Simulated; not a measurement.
**A P vacancy in chalcopyrite MgSiP2, 63 atoms, charge +3**

Aim: the barrier for an atom's jump, from a relaxed start and a climbing-image band; single points by other levels frame it (PBEsol and HSE06).

Program: an electronic-structure code, PAW, plane waves. These are calculated values, not measurements.

## 1. Starting point

63 atoms (16 Mg, 16 Si, 31 P); a = 11.466 Å, b = 11.466 Å, c = 10.082 Å, α = 90.00°, β = 90.00°, γ = 90.00°. All atoms were shaken off their sites by about 0.02 Å along each axis. Defect site 1: (0.604, 0.625, 0.625).

Plan of the steps: (2) PBEsol relaxation at the single k point (¼, ¼, ¼), on 1 × NVIDIA GB300 Max-Q with 8 threads of Arm Neoverse-V2; (3) HSE06 single point at the single k point (¼, ¼, ¼), on 1 × NVIDIA GB300 Max-Q with 8 threads of Arm Neoverse-V2; (4) PBEsol band at the single k point (¼, ¼, ¼), on 1 × NVIDIA GB300 Max-Q with 8 threads of Arm Neoverse-V2; (5) HSE06 single point at the single k point (¼, ¼, ¼), on 1 × NVIDIA GB300 Max-Q with 8 threads of Arm Neoverse-V2.

## 2. Relaxation of the positions (PBEsol)

in.yaml

```yaml
crystal:
  lattice:
    - [11.465904, -0.000070, -0.000014]
    - [-0.000070, 11.465904, -0.000014]
    - [-0.000012, -0.000012, 10.082218]
  atoms:
    - { symbol: Mg, position: [0.001449, 0.001146, 0.003416] }
    - { symbol: Mg, position: [0.996884, 0.498841, 0.998564] }
    - { symbol: Mg, position: [0.499489, 0.998910, 0.001191] }
    - { symbol: Mg, position: [0.499940, 0.498794, 0.998604] }
    - { symbol: Mg, position: [0.002187, 0.250274, 0.250053] }
    - { symbol: Mg, position: [0.996785, 0.749041, 0.248738] }
    - { symbol: Mg, position: [0.500608, 0.247832, 0.250992] }
    - { symbol: Mg, position: [0.501264, 0.749469, 0.252577] }
    - { symbol: Mg, position: [0.251365, 0.000408, 0.749397] }
    - { symbol: Mg, position: [0.252032, 0.497944, 0.751460] }
    - { symbol: Mg, position: [0.749074, 0.000622, 0.754036] }
    - { symbol: Mg, position: [0.749361, 0.501730, 0.751547] }
    - { symbol: Mg, position: [0.248276, 0.252685, 0.499182] }
    - { symbol: Mg, position: [0.249089, 0.750704, 0.497776] }
    - { symbol: Mg, position: [0.754594, 0.249859, 0.499453] }
    - { symbol: Mg, position: [0.751951, 0.748815, 0.499346] }
    - { symbol: Si, position: [0.999064, 0.000866, 0.498818] }
    - { symbol: Si, position: [0.000990, 0.501306, 0.495885] }
    - { symbol: Si, position: [0.499200, 0.001978, 0.500173] }
    - { symbol: Si, position: [0.497073, 0.499145, 0.496711] }
    - { symbol: Si, position: [0.249065, 0.002206, 0.251853] }
    - { symbol: Si, position: [0.249350, 0.499553, 0.251591] }
    - { symbol: Si, position: [0.752172, 0.999557, 0.252371] }
    - { symbol: Si, position: [0.749001, 0.496704, 0.246728] }
    - { symbol: Si, position: [0.248827, 0.249509, 0.000280] }
    - { symbol: Si, position: [0.250048, 0.748181, 0.000268] }
    - { symbol: Si, position: [0.749131, 0.248137, 0.002027] }
    - { symbol: Si, position: [0.751273, 0.751123, 0.999688] }
    - { symbol: Si, position: [0.999974, 0.249488, 0.749925] }
    - { symbol: Si, position: [0.997498, 0.751129, 0.754364] }
    - { symbol: Si, position: [0.497915, 0.249207, 0.745770] }
    - { symbol: Si, position: [0.498884, 0.747295, 0.748059] }
    - { symbol: P, position: [0.145746, 0.122787, 0.126966] }
    - { symbol: P, position: [0.148089, 0.623286, 0.126194] }
    - { symbol: P, position: [0.643991, 0.125842, 0.124809] }
    - { symbol: P, position: [0.646761, 0.624186, 0.125802] }
    - { symbol: P, position: [0.103581, 0.122193, 0.627782] }
    - { symbol: P, position: [0.104865, 0.622413, 0.629239] }
    - { symbol: P, position: [0.601108, 0.124848, 0.626207] }
    - { symbol: P, position: [0.353831, 0.376352, 0.126167] }
    - { symbol: P, position: [0.349391, 0.876653, 0.122269] }
    - { symbol: P, position: [0.852881, 0.374491, 0.124334] }
    - { symbol: P, position: [0.853868, 0.872188, 0.127764] }
    - { symbol: P, position: [0.372081, 0.103279, 0.376251] }
    - { symbol: P, position: [0.372512, 0.605546, 0.378150] }
    - { symbol: P, position: [0.875028, 0.101228, 0.375396] }
    - { symbol: P, position: [0.877156, 0.603096, 0.374203] }
    - { symbol: P, position: [0.122960, 0.396412, 0.377544] }
    - { symbol: P, position: [0.127115, 0.898429, 0.374944] }
    - { symbol: P, position: [0.627597, 0.396579, 0.372226] }
    - { symbol: P, position: [0.624751, 0.897941, 0.378184] }
    - { symbol: P, position: [0.126806, 0.352290, 0.875329] }
    - { symbol: P, position: [0.122201, 0.853606, 0.876139] }
    - { symbol: P, position: [0.625435, 0.354743, 0.876444] }
    - { symbol: P, position: [0.622553, 0.852750, 0.871434] }
    - { symbol: P, position: [0.396434, 0.373676, 0.625229] }
    - { symbol: P, position: [0.397382, 0.874219, 0.622923] }
    - { symbol: P, position: [0.893984, 0.374873, 0.622862] }
    - { symbol: P, position: [0.893698, 0.873745, 0.629743] }
    - { symbol: P, position: [0.372900, 0.148809, 0.875585] }
    - { symbol: P, position: [0.377745, 0.644375, 0.875514] }
    - { symbol: P, position: [0.875608, 0.147207, 0.875609] }
    - { symbol: P, position: [0.873915, 0.643454, 0.872965] }
  symmetry: { detect: false }
kpoints:
  mp_grid: { grid: [1, 1, 1], shift: [0.25, 0.25, 0.25] }
hamiltonian:
  xc: pbesol
total_charge: 3
scf:
  occupations: { method: fermi_dirac, width: 0.01 }
relax:
  f_tol: 0.03
  max_steps: 80
  escape_saddle: false
  adjacent_minimum: "off"
output:
  forces: true
  eigenvalues: true
  populations: true
  charged_corrections: { epsilon: 10 }
```

The run is started by

```bash
$ dft run in.yaml --threads 8 --pin off --max-ram 118750MiB --runs-dir r --events-out ev --progress --plain --backend cuda --devices 0,
```

Further steps of the session: HSE06 single point; Elastic band between the two sites; HSE06 single point.

Q: Predict the outcome of this session. Wanted: for each run, top filled to lowest empty.

As calculated:

```
                   level         time  top filled to lowest empty (eV)
      PBEsol, relaxation  8.5 s (GPU)                             1.16
                   HSE06   23 s (GPU)                             1.83
HSE06, at the band's top   22 s (GPU)                             1.87
```

```
                   quantity                             value
                 relaxation  7 recorded steps, 1.57 eV gained
              largest shift                     0.61 Å (Si32)
barrier forwards, backwards                     1.43, 1.43 eV
                       jump                       P by 3.72 Å
            band iterations                                 9
    top less start by HSE06                           1.61 eV
```

**What this shows.** The relaxation lowers the energy by 1.57 eV; the largest shift is 0.61 Å (Si32). The PBEsol barrier is 1.43 eV forwards and 1.43 eV back, about 55 times kT at 300 K, without charge corrections. The cell's size and k points aren't converged for it. The top is a first-order saddle. On the same two geometries HSE06 gives 1.61 eV. At the same k points, PBEsol gives a spacing 0.67 eV smaller than the 1.83 eV of HSE06. In a defect cell this spacing can involve defect levels, so it need not be the gap.
